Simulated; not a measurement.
**RbSi: one candidate of a structure search**

Aim: relax a trial structure of RbSi and see where it ends.

Program: an electronic-structure code. Level of theory: DFT PBE, scalar-relativistic, plane waves, PAW. These are calculated values, not measurements.

**1. The structure to begin with**

It takes space group Fd-3m (No. 227, cubic). Conventional cell: a = 11.178 Å, b = 11.178 Å, c = 11.178 Å, α = 90.00°, β = 90.00°, γ = 90.00°. Around Rb (site symmetry -3m) lie 6 Rb at 3.95 Å and 6 Si at 3.95 Å. Si (site symmetry -3m) is surrounded by 6 Rb at 3.95 Å and 6 Si at 3.95 Å.

As a file:

```
Rb Si
1.0
     0.00000    5.58910    5.58910
     5.58910    0.00000    5.58910
     5.58910    5.58910    0.00000
Rb Si
4 4
Direct
  0.62500 0.62500 0.62500
  0.62500 0.62500 0.12500
  0.62500 0.12500 0.62500
  0.12500 0.62500 0.62500
  0.12500 0.12500 0.12500
  0.12500 0.12500 0.62500
  0.12500 0.62500 0.12500
  0.62500 0.12500 0.12500
```

The cell is invented: random cell by space group and Wyckoff sites (Fd-3m, No. 227). Its size is a rough estimate.

**2. The guess as it stands, on a coarse mesh**

Contents of input.yaml:

```yaml
crystal:
  lattice:
    - [0.0, 5.5890998, 5.5890998]
    - [5.5890998, 0.0, 5.5890998]
    - [5.5890998, 5.5890998, 0.0]
  atoms:
    - { symbol: Rb, position: [0.625, 0.625, 0.625] }
    - { symbol: Rb, position: [0.625, 0.625, 0.125] }
    - { symbol: Rb, position: [0.625, 0.125, 0.625] }
    - { symbol: Rb, position: [0.125, 0.625, 0.625] }
    - { symbol: Si, position: [0.125, 0.125, 0.125] }
    - { symbol: Si, position: [0.125, 0.125, 0.625] }
    - { symbol: Si, position: [0.125, 0.625, 0.125] }
    - { symbol: Si, position: [0.625, 0.125, 0.125] }
basis:
  ecutwfc: 420
kpoints:
  mp_grid: { grid: [4, 4, 4] }
hamiltonian:
  xc: pbe
scf:
  occupations: { method: gaussian, width: 0.1 }
  lower_state_search: "off"
output:
  forces: true
  stress: true
  eigenvalues: true
```

Command:

```bash
dft run input.yaml --threads 1 --pin off --max-ram 2560MiB --backend cpu --events-out ev --progress --plain --runs-dir out
```

What it wrote, cut to the lines that bear on the results:

```text
[...]
SCF converged after 7 iterations
Free energy (F): -15604.133062 eV
[...]
E sigma→0 (E₀):  -15604.100159 eV
Entropy (-TS):   -0.065806 eV (-8.226 meV/atom)
Fermi energy:    3.323092 eV
[...]
--- Forces (eV/Å), atoms counted from 1 ---
  atom   1  Rb     0.00000000     0.00000000    -0.00000000
  atom   2  Rb    -0.00000000     0.00000000     0.00000000
  atom   3  Rb    -0.00000000     0.00000000    -0.00000000
  atom   4  Rb    -0.00000000     0.00000000     0.00000000
  atom   5  Si    -0.00000000     0.00000000    -0.00000000
  atom   6  Si    -0.00000000    -0.00000000    -0.00000000
  atom   7  Si    -0.00000000     0.00000000     0.00000000
  atom   8  Si    -0.00000000     0.00000000    -0.00000000
[...]
--- Stress (GPa, compression-positive) ---
       -3.022210       0.000000      -0.000000
       -0.000000      -3.022210      -0.000000
       -0.000000       0.000000      -3.022210
  P = ⅓ Tr σ = -3.0222 GPa (-30.222 kbar)
--- Band table (eV; the first three rows and the last of 8) ---
[...]
```

It took 16 s on 1 thread of Intel Xeon at 2.50GHz (Skylake/Cascade Lake), shared host; peak memory 0.53 GiB.

The probe gives pressure -3.0 GPa, largest force 0.00 eV/Å, gap on this mesh none (metal). A cheap, loose relaxation comes first.

[end of part 1 of 3]
